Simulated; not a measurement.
**SnGe3O8: the band gap up the ladder of functionals**

One table from this session's results is given with a row withheld; the runs are named, their logs left out.

Program: an electronic-structure code. PAW datasets, plane waves. The calculation is spin-unpolarised, and the structure need not be a phase that has been made.

**The cell**

The cell was relaxed beforehand with r2SCAN.

Space group Pmm2 (No. 25), orthorhombic; a = 3.640 Å, b = 6.006 Å, c = 5.922 Å in the conventional setting, 10.79 Å³ an atom. Near Ge stand 6 O at 1.77–2.19 Å; near Ge stand 6 O at 1.76–2.14 Å; near O stand 2 Ge at 1.77 Å; near O stand 1 Ge at 1.76 Å and 1 Sn at 1.92 Å; near O stand 3 Ge at 1.93–2.14 Å.

The structure in full:

Space group Pmm2 (No. 25). a = 3.640 Å, b = 6.006 Å, c = 5.922 Å, α = 90.00°, β = 90.00°, γ = 90.00°
```csv
atom,site,symmetry,x,y,z
Ge,2h,m..,0.5000,0.2474,0.5552
Ge,1a,mm2,0.0000,0.0000,0.9293
O,1c,mm2,0.5000,0.0000,0.3931
O,2g,m..,0.0000,0.2223,0.1229
O,2g,m..,0.0000,0.2409,0.6641
O,1c,mm2,0.5000,0.0000,0.8278
Sn,1b,mm2,0.0000,0.5000,0.9628
O,1d,mm2,0.5000,0.5000,0.3879
O,1d,mm2,0.5000,0.5000,0.8147
```

Set-up of the first run:

input.yaml

```yaml
crystal:
  lattice:
    - [3.6404982281, 0.0, 0.0]
    - [0.0, 6.0060127705, 0.0]
    - [0.0, 0.0, 5.9224335536]
  atoms:
    - { symbol: Ge, position: [0.5, 0.2473965687, 0.5552057658] }
    - { symbol: Ge, position: [0.0, 0.0, -0.0707299685] }
    - { symbol: O, position: [0.5, 0.0, 0.3931037325] }
    - { symbol: O, position: [0.0, 0.2223332486, 0.1228995485] }
    - { symbol: O, position: [0.0, 0.2408982094, 0.6641449467] }
    - { symbol: O, position: [0.5, 0.0, 0.8278034477] }
    - { symbol: Ge, position: [0.5, 0.7526034313, 0.5552057658] }
    - { symbol: Sn, position: [0.0, 0.5, -0.0372305932] }
    - { symbol: O, position: [0.5, 0.5, 0.3878927212] }
    - { symbol: O, position: [0.0, 0.7776667514, 0.1228995485] }
    - { symbol: O, position: [0.0, 0.7591017906, 0.6641449467] }
    - { symbol: O, position: [0.5, 0.5, 0.8146601381] }
kpoints:
  mp_grid: { grid: [8, 4, 4] }
  band_path:
    path:
      - [[0.0, 0.0, 0.0], [0.5, -3.671111714803e-19, 1.214466664473e-17], [0.5, 0.5, 1.214466664473e-17], [6.335172867735e-36, 0.5, -3.096195658815e-33], [0.0, 0.0, 0.0], [-2.135178872464e-34, -6.524405265783e-49, 0.5], [0.5, -3.671111714803e-19, 0.5], [0.5, 0.5, 0.5], [-2.135178872464e-34, 0.5, 0.5], [-2.135178872464e-34, -6.524405265783e-49, 0.5]]
      - [[0.5, -3.671111714803e-19, 1.214466664473e-17], [0.5, -3.671111714803e-19, 0.5]]
      - [[6.335172867735e-36, 0.5, -3.096195658815e-33], [-2.135178872464e-34, 0.5, 0.5]]
      - [[0.5, 0.5, 1.214466664473e-17], [0.5, 0.5, 0.5]]
    npoints: 10
hamiltonian:
  xc: pbe
scf:
  occupations: { method: fermi_dirac, width: 0.02 }
  n_extra_bands: 7
output:
  forces: true
  stress: true
  eigenvalues: true
  write_density: true
  write_potential: true
  elf: true
  volumetric_format: npy
```

Steps of the session up to this table: Band structure with PBE; r2SCAN at the same geometry; Single point with HSE06; PBE+SOC; PBE0 at the same geometry.

One of the session's tables, all rows but one given; the rest of the session is left out.

| level | gap (eV) |
| --- | --- |
| PBE | 1.87 |
| r2SCAN | ? |
| HSE06 | 3.56 |
| PBE+SOC | 1.87 |
| PBE0 | 4.28 |

Q: Estimate the row for r2SCAN from the others.

As computed: gap (eV): 2.44. In the column «gap (eV)» it lies between PBE+SOC (1.87) and HSE06 (3.56).

Meshes: PBE 8×4×4, r2SCAN 8×4×4, HSE06 4×4×4, PBE+SOC 8×4×4, PBE0 4×4×4

What this shows: The gap runs from 1.87 eV (PBE) to 4.28 eV (PBE0). PBE reaches 52 % of the HSE06 value, and r2SCAN 68 %. PBE0 lies 0.72 eV above HSE06, which differs from it by screening the long-range exchange.

Caveats from the session: Warnings in the runs' records: stress exchange threshold loose, stress scf threshold loose.

Timing: 5 timed runs behind this (inputs of 12 atoms) took 5 to 81 s of wall time each (median 14 s), on one NVIDIA H100 GPU, with 2 threads of AMD EPYC 7R13 (Zen 3). Among them: r2SCAN single point, 8.9 s; PBE band structure, 14 s; HSE06 single point, 75 s; PBE0 single point, 81 s. Each time covers all that its run computed. The hosts were shared, and the program was a development build.
